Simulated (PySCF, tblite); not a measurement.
# C2HFO4Si: deprotonation, NMR shifts

Aim: compute the deprotonation, NMR shifts of C2HFO4Si (`O=C1O[SiH](F)OC1=O`).

Computed with tblite 0.8.0 and PySCF 2.14.0 and routines of our own; the level stands in each step. Atoms count from 0.

### 1 The system as given

9 atoms, charge 0, multiplicity 1; geometry from: start built from the parent or by distance geometry.

### 2 Relaxing the molecule with GFN2-xTB

The job: settings as JSON, then the geometry in Å.

```
{"job": {"kind": "relax", "xc": "GFN2-xTB", "basis": "xTB"}, "charge": 0, "multiplicity": 1}
O     -2.070800    -1.356800    -0.321300
C     -1.068400    -0.712600    -0.194100
O      0.201800    -1.256600    -0.176600
Si     1.306200    -0.052400     0.028400
F      2.031900    -0.289000     1.464100
O      0.288100     1.229300     0.137600
C     -0.985300     0.839800     0.022400
O     -1.940500     1.579200     0.073100
H      2.264100     0.031200    -1.084000
```

Run with:

```console
$ OMP_NUM_THREADS=1 python redox_run.py task.json out
```

One launch serves the whole session: the jobs run in the order shown.

The program printed:

```text
step      E/eV     max force
  0    -752.82840    1.945
  1    -752.88035    3.030
  2    -752.95619    0.561
  3    -752.96588    0.259
  4    -752.96922    0.097
  5    -752.96948    0.077
  6    -752.96975    0.079
  7    -752.96990    0.045
  8    -752.97015    0.039
  9    -752.97026    0.038
 10    -752.97047    0.043
 11    -752.97072    0.054
 12    -752.97101    0.053
 13    -752.97122    0.041
 14    -752.97137    0.046
 15    -752.97153    0.042
 16    -752.97172    0.047
 17    -752.97187    0.041
 18    -752.97195    0.020
 19    -752.97199    0.017
 20    -752.97202    0.017
 21    -752.97204    0.015
 22    -752.97206    0.012
 23    -752.97207    0.012
 24    -752.97208    0.010
```

Hardware: 1 thread of Intel Xeon at 2.50GHz, shared host.

Along the way:

```
step  energy from step 0 (eV)  largest force (eV/Å)
   0                   0.0000                1.9451
   1                  -0.0520                3.0304
   2                  -0.1278                0.5608
   3                  -0.1375                0.2593
   4                  -0.1408                0.0970
   5                  -0.1411                0.0770
   6                  -0.1413                0.0791
   7                  -0.1415                0.0451
   8                  -0.1418                0.0388
   9                  -0.1419                0.0377
  10                  -0.1421                0.0432
  11                  -0.1423                0.0535
  12                  -0.1426                0.0532
  13                  -0.1428                0.0408
  14                  -0.1430                0.0458
  15                  -0.1431                0.0424
  16                  -0.1433                0.0472
  17                  -0.1435                0.0414
  18                  -0.1436                0.0201
  19                  -0.1436                0.0166
  20                  -0.1436                0.0171
  21                  -0.1436                0.0152
  22                  -0.1437                0.0121
  23                  -0.1437                0.0120
  24                  -0.1437                0.0098
```

Distances of close pairs at the start and the end, largest changes first:

```
  bond  before (Å)  after (Å)  change (Å)
Si3–F4       1.626      1.585      -0.041
Si3–H8       1.470      1.432      -0.039
 C1–O2       1.382      1.347      -0.035
 C6–O7       1.209      1.185      -0.024
 C1–C6       1.570      1.547      -0.023
 O0–C1       1.198      1.185      -0.013
 O5–C6       1.337      1.347      +0.010
Si3–O5       1.640      1.645      +0.004
```

The end geometry stands in the next job.

### 3 Harmonic vibrations with GFN2-xTB

The job: settings as JSON, then the geometry in Å.

```
{"job": {"kind": "ir", "xc": "GFN2-xTB", "basis": "xTB"}, "charge": 0, "multiplicity": 1}
O     -2.054237    -1.349487    -0.349490
C     -1.072290    -0.707009    -0.183518
O      0.175130    -1.213914    -0.146110
Si     1.338354    -0.067110     0.046328
F      2.065488    -0.282497     1.438328
O      0.285438     1.190133     0.171747
C     -1.002063     0.825094     0.018991
O     -1.919691     1.575008     0.037008
H      2.210995     0.041769    -1.083643
```

The program printed:

```text
mode    cm-1     km/mol
  1     100.3      3.01
  2     106.2      5.04
  3     197.9     13.57
  4     285.0     22.79
  5     325.9     10.91
  6     430.9     65.51
  7     487.5    101.77
  8     509.2      2.15
  9     552.5     37.36
 10     610.3     17.44
 11     654.8     71.82
 12     720.3     13.73
 13     771.2      0.00
 14     877.2    232.21
 15     886.8    125.46
 16     967.8    251.76
 17    1003.1    141.90
 18    1169.6    665.90
 19    1817.4    154.15
 20    1868.3    597.63
 21    2560.4    103.30
ZPE 101.098  H(298)-E 122.729  G(298)-E 16.883 kJ/mol  S 355.01 J/(mol K)
```

Which atoms move in the most intense modes:

```
cm⁻¹  km/mol                                atoms
 877   232.2           O2 36 %, O5 34 %, Si3 18 %
 887   125.5  F4 39 %, Si3 23 %, O5 12 %, O2 10 %
 968   251.8  Si3 31 %, O5 20 %, O2 20 %, F4 15 %
1003   141.9   C1 28 %, C6 28 %, O2 17 %, O5 17 %
1170   665.9   C6 32 %, C1 32 %, O5 17 %, O2 17 %
1817   154.2   C6 31 %, C1 30 %, O7 20 %, O0 19 %
1868   597.6   C1 31 %, C6 31 %, O0 19 %, O7 19 %
2560   103.3                              H8 97 %
```

### 4 Geometry optimisation at PBE0-D3(BJ)/def2-SVP

The job, as its differences from that of step 3:

```diff
@@ -1,2 +1,2 @@
-{"job": {"kind": "ir", "xc": "GFN2-xTB", "basis": "xTB"}, "charge": 0, "multiplicity": 1}
+{"job": {"xc": "PBE0", "basis": "def2-SVP", "d3": "d3bj", "grid": 1, "kind": "geom"}, "charge": 0, "multiplicity": 1}
 O     -2.054237    -1.349487    -0.349490
```

The program printed:

```text
step   0  E = -766.12603753  max force = 0.022965
step   1  E = -766.12916196  max force = 0.003233
step   2  E = -766.12950129  max force = 0.002499
step   3  E = -766.12954110  max force = 0.000352
step   4  E = -766.12958120  max force = 0.001996
step   5  E = -766.12922340  max force = 0.007241
step   6  E = -766.12955476  max force = 0.004073
step   7  E = -766.12962544  max force = 0.001943
step   8  E = -766.12965126  max force = 0.000184
step   9  E = -766.12965124  max force = 0.000116
optimisation converged
```

Wall time 2.2 min (1 thread of Intel Xeon at 2.50GHz, shared host); peak memory 0.53 GiB.

Along the way: (the energy doesn't fall at every step)

```
step  energy from step 0 (eV)  largest force component (eV/Å)
   0                   0.0000                          1.1809
   1                  -0.0850                          0.1662
   2                  -0.0943                          0.1285
   3                  -0.0953                          0.0181
   4                  -0.0964                          0.1026
   5                  -0.0867                          0.3723
   6                  -0.0957                          0.2094
   7                  -0.0976                          0.0999
   8                  -0.0983                          0.0095
   9                  -0.0983                          0.0060
```

Close pairs (by a distance rule), those that changed most:

```
  bond  before (Å)  after (Å)  change (Å)
Si3–O5       1.645      1.678      +0.034
O2–Si3       1.645      1.678      +0.034
Si3–H8       1.432      1.464      +0.032
 O5–C6       1.347      1.360      +0.013
 C1–O2       1.347      1.360      +0.013
Si3–F4       1.585      1.597      +0.012
 C1–C6       1.547      1.554      +0.007
 O0–C1       1.185      1.183      -0.002
```

The next job starts from the end point, and lists it.

```
                         at the end point                value
  point group (found at 0.08 Å tolerance)                   Cs
rotational constants (GHz, main isotopes)  3.267, 1.502, 1.134
                        dipole moment (D)                 4.01
```

### 5 Single point (C₂HFO₄Si): B3LYP-D3(BJ)/ma-def2-SVP

Geometry: PBE0-D3(BJ)/def2-SVP.

The job: settings as JSON, then the geometry in Å.

```
{"job": {"kind": "sp", "xc": "B3LYP", "basis": "ma-def2-SVP", "d3": "d3bj", "grid": 2}, "charge": 0, "multiplicity": 1}
O     -2.099107    -1.260950    -0.487575
C     -1.094900    -0.671507    -0.279517
O      0.138351    -1.239602    -0.203866
Si     1.329493    -0.109537     0.143616
F      1.935781    -0.359398     1.600121
O      0.304990     1.219911     0.148999
C     -0.991123     0.863556    -0.058909
O     -1.904824     1.614789    -0.073370
H      2.412583    -0.043352    -0.838878
```

The program printed:

```text
coarse grid: 9848 points
cycle   1  E = -766.2562726638  dE =  1.789e+00  |g| = 1.445e+00  |ddm| = 4.578e+00
cycle   2  E = -764.7347405019  dE =  1.522e+00  |g| = 3.211e+00  |ddm| = 7.585e+00
cycle   3  E = -766.6093872322  dE = -1.875e+00  |g| = 4.926e-01  |ddm| = 5.596e+00
cycle   4  E = -766.6482207026  dE = -3.883e-02  |g| = 2.073e-01  |ddm| = 6.691e-01
cycle   5  E = -766.6560098767  dE = -7.789e-03  |g| = 3.018e-02  |ddm| = 2.418e-01
cycle   6  E = -766.6561958112  dE = -1.859e-04  |g| = 1.054e-02  |ddm| = 5.323e-02
cycle   7  E = -766.6562144225  dE = -1.861e-05  |g| = 3.785e-03  |ddm| = 1.209e-02
cycle   8  E = -766.6562169726  dE = -2.550e-06  |g| = 6.213e-04  |ddm| = 4.419e-03
final grid: 96152 points
cycle   9  E = -766.7886265911  dE = -1.686e-05  |g| = 4.630e-03  |ddm| = 5.120e-02
cycle  10  E = -766.7886139797  dE =  1.261e-05  |g| = 9.500e-03  |ddm| = 1.691e-02
cycle  11  E = -766.7886301439  dE = -1.616e-05  |g| = 1.170e-03  |ddm| = 1.285e-02
cycle  12  E = -766.7886303963  dE = -2.524e-07  |g| = 1.366e-04  |ddm| = 1.200e-03
cycle  13  E = -766.7886303993  dE = -3.058e-09  |g| = 5.066e-05  |ddm| = 2.234e-04
converged SCF energy = -766.7886303993
```

Wall time 15 s (1 thread of Intel Xeon at 2.50GHz, shared host); peak memory 0.59 GiB.

### 6 Relaxing the molecule with GFN2-xTB

This step treats C₂FO₄Si−, `O=c1o[si-](F)oc1=O`.

The job: settings as JSON, then the geometry in Å.

```
{"job": {"kind": "relax", "xc": "GFN2-xTB", "basis": "xTB"}, "charge": -1, "multiplicity": 1}
O     -2.082900    -1.267100    -0.492900
C     -1.105600    -0.662900    -0.302500
O      0.155800    -1.247200    -0.200700
Si     1.327000    -0.094900     0.123000
F      1.932600    -0.363200     1.611500
O      0.294000     1.218200     0.140200
C     -0.990700     0.869400    -0.069900
O     -1.893400     1.623800    -0.068300
```

The program printed:

```text
step      E/eV     max force
  0    -744.44650    5.541
  1    -744.50745    5.066
  2    -744.91037    1.675
  3    -745.00365    1.289
  4    -745.04424    0.925
  5    -745.07892    0.572
  6    -745.08913    0.449
  7    -745.10473    0.506
  8    -745.11131    0.387
  9    -745.11578    0.132
 10    -745.11662    0.043
 11    -745.11675    0.023
 12    -745.11679    0.018
 13    -745.11683    0.021
 14    -745.11687    0.021
 15    -745.11691    0.019
 16    -745.11696    0.027
 17    -745.11702    0.027
 18    -745.11707    0.025
 19    -745.11711    0.024
 20    -745.11716    0.023
 21    -745.11720    0.018
 22    -745.11723    0.013
 23    -745.11724    0.009
```

Hardware: 1 thread of Intel Xeon at 2.50GHz, shared host.

Step by step:

```
step  energy from step 0 (eV)  largest force (eV/Å)
   0                   0.0000                5.5409
   1                  -0.0609                5.0655
   2                  -0.4639                1.6747
   3                  -0.5571                1.2891
   4                  -0.5977                0.9253
   5                  -0.6324                0.5718
   6                  -0.6426                0.4495
   7                  -0.6582                0.5062
   8                  -0.6648                0.3868
   9                  -0.6693                0.1316
  10                  -0.6701                0.0429
  11                  -0.6703                0.0229
  12                  -0.6703                0.0180
  13                  -0.6703                0.0211
  14                  -0.6704                0.0208
  15                  -0.6704                0.0189
  16                  -0.6705                0.0266
  17                  -0.6705                0.0274
  18                  -0.6706                0.0250
  19                  -0.6706                0.0237
  20                  -0.6707                0.0226
  21                  -0.6707                0.0180
  22                  -0.6707                0.0126
  23                  -0.6707                0.0093
```

Distances of close pairs at the start and the end, largest changes first:

```
  bond  before (Å)  after (Å)  change (Å)
 C1–O2       1.394      1.297      -0.097
Si3–O5       1.671      1.746      +0.076
O2–Si3       1.675      1.746      +0.072
 O5–C6       1.348      1.297      -0.051
 O0–C1       1.165      1.215      +0.050
 C6–O7       1.176      1.215      +0.038
Si3–F4       1.629      1.660      +0.030
 C1–C6       1.554      1.533      -0.021
```

The next job starts from the end point, and lists it.

### 7 Infrared spectrum with GFN2-xTB

The job: settings as JSON, then the geometry in Å.

```
{"job": {"kind": "ir", "xc": "GFN2-xTB", "basis": "xTB"}, "charge": -1, "multiplicity": 1}
O     -2.080617    -1.256783    -0.512083
C     -1.051664    -0.667468    -0.247924
O      0.115494    -1.223836    -0.146653
Si     1.436683    -0.088621    -0.021235
F      1.784129    -0.342311     1.581564
O      0.275089     1.195061     0.207965
C     -0.951614     0.846201    -0.027077
O     -1.890724     1.613844    -0.094188
```

The program printed:

```text
mode    cm-1     km/mol
  1     102.4      0.26
  2     104.8      4.14
  3     223.6      4.95
  4     293.5      4.26
  5     318.6      8.59
  6     393.5     51.19
  7     442.4     80.24
  8     456.7     67.89
  9     600.4      5.84
 10     608.0     11.28
 11     670.0    251.47
 12     740.0    183.19
 13     774.9      2.77
 14     863.4      4.12
 15    1190.9     48.08
 16    1276.3     88.86
 17    1712.6    212.67
 18    1776.3    982.10
ZPE 75.055  H(298)-E 96.444  G(298)-E -8.975 kJ/mol  S 353.58 J/(mol K)
```

Hardware: 1 thread of Intel Xeon at 2.50GHz, shared host.

The strongest bands and the atoms that carry them (share of the mass-weighted mode):

```
cm⁻¹  km/mol                               atoms
 394    51.2          Si3 46 %, O0 11 %, O7 11 %
 442    80.2  C6 30 %, C1 30 %, O5 11 %, O2 11 %
 457    67.9                            Si3 67 %
 670   251.5                   F4 56 %, Si3 42 %
 740   183.2  O5 27 %, O2 26 %, O0 12 %, O7 12 %
1276    88.9  C6 32 %, C1 32 %, O5 16 %, O2 16 %
1713   212.7  C1 33 %, C6 33 %, O0 17 %, O7 17 %
1776   982.1  C6 33 %, C1 33 %, O7 17 %, O0 16 %
```

### 8 Optimising the geometry at PBE0-D3(BJ)/def2-SVP

This step treats C₂FO₄Si−, `O=c1o[si-](F)oc1=O`.

The job, as its differences from that of step 7:

```diff
@@ -1,2 +1,2 @@
-{"job": {"kind": "ir", "xc": "GFN2-xTB", "basis": "xTB"}, "charge": -1, "multiplicity": 1}
+{"job": {"xc": "PBE0", "basis": "def2-SVP", "d3": "d3bj", "grid": 1, "kind": "geom"}, "charge": -1, "multiplicity": 1}
 O     -2.080617    -1.256783    -0.512083
```

The program printed:

```text
step   0  E = -765.58901847  max force = 0.043219
step   1  E = -765.59217730  max force = 0.025834
step   2  E = -765.59402475  max force = 0.005510
step   3  E = -765.59255916  max force = 0.015997
step   4  E = -765.59409744  max force = 0.009922
step   5  E = -765.59458202  max force = 0.001079
step   6  E = -765.59461331  max force = 0.000670
step   7  E = -765.59463082  max force = 0.000447
step   8  E = -765.59463994  max force = 0.000457
step   9  E = -765.59464432  max force = 0.000444
optimisation converged
```

It took 2 min on 1 thread of Intel Xeon at 2.50GHz, shared host; peak memory 0.49 GiB.

Relaxation path: (the energy doesn't fall at every step)

```
step  energy from step 0 (eV)  largest force component (eV/Å)
   0                   0.0000                          2.2224
   1                  -0.0860                          1.3284
   2                  -0.1362                          0.2833
   3                  -0.0963                          0.8226
   4                  -0.1382                          0.5102
   5                  -0.1514                          0.0555
   6                  -0.1522                          0.0345
   7                  -0.1527                          0.0230
   8                  -0.1530                          0.0235
   9                  -0.1531                          0.0228
```

Distances of close pairs at the start and the end, largest changes first:

```
  bond  before (Å)  after (Å)  change (Å)
Si3–O5       1.746      1.813      +0.067
O2–Si3       1.746      1.813      +0.066
 C1–C6       1.533      1.553      +0.020
 C1–O2       1.297      1.312      +0.015
 O5–C6       1.297      1.312      +0.015
Si3–F4       1.660      1.670      +0.011
 O0–C1       1.215      1.206      -0.009
 C6–O7       1.215      1.206      -0.009
```

The final coordinates are the input of the step that follows.

```
                         at the end point                value
  point group (found at 0.08 Å tolerance)                   Cs
rotational constants (GHz, main isotopes)  3.108, 1.558, 1.199
```

### 9 Single point (C₂FO₄Si−): B3LYP-D3(BJ)/ma-def2-SVP

Geometry: PBE0-D3(BJ)/def2-SVP.

The job: settings as JSON, then the geometry in Å.

```
{"job": {"kind": "sp", "xc": "B3LYP", "basis": "ma-def2-SVP", "d3": "d3bj", "grid": 2}, "charge": -1, "multiplicity": 1}
O     -2.066932    -1.279684    -0.438248
C     -1.035032    -0.675510    -0.283735
O      0.173334    -1.169179    -0.417460
Si     1.528457    -0.007260    -0.103072
F      1.725505    -0.396048     1.509479
O      0.255334     1.257642     0.157244
C     -0.983672     0.832905     0.082877
O     -1.973566     1.500883     0.249010
```

The program printed:

```text
coarse grid: 9232 points
cycle   1  E = -765.7505148459  dE =  1.476e+00  |g| = 1.447e+00  |ddm| = 4.431e+00
cycle   2  E = -764.5691410769  dE =  1.181e+00  |g| = 2.928e+00  |ddm| = 7.059e+00
cycle   3  E = -766.1020387480  dE = -1.533e+00  |g| = 4.430e-01  |ddm| = 5.294e+00
cycle   4  E = -766.1350466054  dE = -3.301e-02  |g| = 1.887e-01  |ddm| = 6.435e-01
cycle   5  E = -766.1414961005  dE = -6.449e-03  |g| = 3.175e-02  |ddm| = 2.103e-01
cycle   6  E = -766.1417287027  dE = -2.326e-04  |g| = 7.867e-03  |ddm| = 6.424e-02
cycle   7  E = -766.1417409502  dE = -1.225e-05  |g| = 2.917e-03  |ddm| = 1.441e-02
cycle   8  E = -766.1417423590  dE = -1.409e-06  |g| = 6.515e-04  |ddm| = 3.166e-03
final grid: 90784 points
cycle   9  E = -766.2717557254  dE = -1.728e-05  |g| = 3.335e-03  |ddm| = 7.057e-02
cycle  10  E = -766.2717503953  dE =  5.330e-06  |g| = 6.342e-03  |ddm| = 1.159e-02
cycle  11  E = -766.2717575152  dE = -7.120e-06  |g| = 8.822e-04  |ddm| = 8.914e-03
cycle  12  E = -766.2717576555  dE = -1.403e-07  |g| = 2.550e-04  |ddm| = 1.052e-03
cycle  13  E = -766.2717576669  dE = -1.142e-08  |g| = 5.534e-05  |ddm| = 3.080e-04
cycle  14  E = -766.2717576676  dE = -7.071e-10  |g| = 1.664e-05  |ddm| = 1.088e-04
converged SCF energy = -766.2717576676
```

Wall time 16 s (1 thread of Intel Xeon at 2.50GHz, shared host); peak memory 0.6 GiB.

### 10 Single point (C₂HFO₄Si): B3LYP-D3(BJ)/ma-def2-SVP in acetone

Geometry: PBE0-D3(BJ)/def2-SVP.

The job: settings as JSON, then the geometry in Å.

```
{"job": {"kind": "sp", "xc": "B3LYP", "basis": "ma-def2-SVP", "d3": "d3bj", "grid": 2, "solvent": "acetone"}, "charge": 0, "multiplicity": 1}
O     -2.099107    -1.260950    -0.487575
C     -1.094900    -0.671507    -0.279517
O      0.138351    -1.239602    -0.203866
Si     1.329493    -0.109537     0.143616
F      1.935781    -0.359398     1.600121
O      0.304990     1.219911     0.148999
C     -0.991123     0.863556    -0.058909
O     -1.904824     1.614789    -0.073370
H      2.412583    -0.043352    -0.838878
```

The program printed:

```text
final grid: 96152 points
cycle   1  E = -766.8011137785  dE = -4.021e-04  |g| = 8.600e-02  |ddm| = 5.902e-01
cycle   2  E = -766.7954231682  dE =  5.691e-03  |g| = 1.946e-01  |ddm| = 3.434e-01
cycle   3  E = -766.8025784441  dE = -7.155e-03  |g| = 7.609e-03  |ddm| = 2.150e-01
cycle   4  E = -766.8025884068  dE = -9.963e-06  |g| = 3.154e-03  |ddm| = 1.851e-02
cycle   5  E = -766.8025901422  dE = -1.735e-06  |g| = 5.573e-04  |ddm| = 3.179e-03
cycle   6  E = -766.8025902067  dE = -6.450e-08  |g| = 1.938e-04  |ddm| = 1.060e-03
cycle   7  E = -766.8025902126  dE = -5.925e-09  |g| = 8.548e-05  |ddm| = 2.962e-04
converged SCF energy = -766.8025902126
```

Wall time 16 s (1 thread of Intel Xeon at 2.50GHz, shared host); peak memory 0.63 GiB.

### 11 Single point (C₂FO₄Si−): B3LYP-D3(BJ)/ma-def2-SVP in acetone

Geometry: PBE0-D3(BJ)/def2-SVP.

The job: settings as JSON, then the geometry in Å.

```
{"job": {"kind": "sp", "xc": "B3LYP", "basis": "ma-def2-SVP", "d3": "d3bj", "grid": 2, "solvent": "acetone"}, "charge": -1, "multiplicity": 1}
O     -2.066932    -1.279684    -0.438248
C     -1.035032    -0.675510    -0.283735
O      0.173334    -1.169179    -0.417460
Si     1.528457    -0.007260    -0.103072
F      1.725505    -0.396048     1.509479
O      0.255334     1.257642     0.157244
C     -0.983672     0.832905     0.082877
O     -1.973566     1.500883     0.249010
```

The program printed:

```text
final grid: 90784 points
cycle   1  E = -766.3486691252  dE = -3.950e-04  |g| = 4.100e-02  |ddm| = 8.151e-01
cycle   2  E = -766.3474803014  dE =  1.189e-03  |g| = 8.976e-02  |ddm| = 1.361e-01
cycle   3  E = -766.3489988605  dE = -1.519e-03  |g| = 5.902e-03  |ddm| = 9.751e-02
cycle   4  E = -766.3490047328  dE = -5.872e-06  |g| = 1.737e-03  |ddm| = 9.603e-03
cycle   5  E = -766.3490053466  dE = -6.138e-07  |g| = 3.035e-04  |ddm| = 2.842e-03
cycle   6  E = -766.3490053747  dE = -2.808e-08  |g| = 1.659e-04  |ddm| = 1.006e-03
cycle   7  E = -766.3490053792  dE = -4.477e-09  |g| = 3.992e-05  |ddm| = 1.478e-04
converged SCF energy = -766.3490053792
```

It took 14 s on 1 thread of Intel Xeon at 2.50GHz, shared host; peak memory 0.61 GiB.

(Part 1 of 3 ends here.)
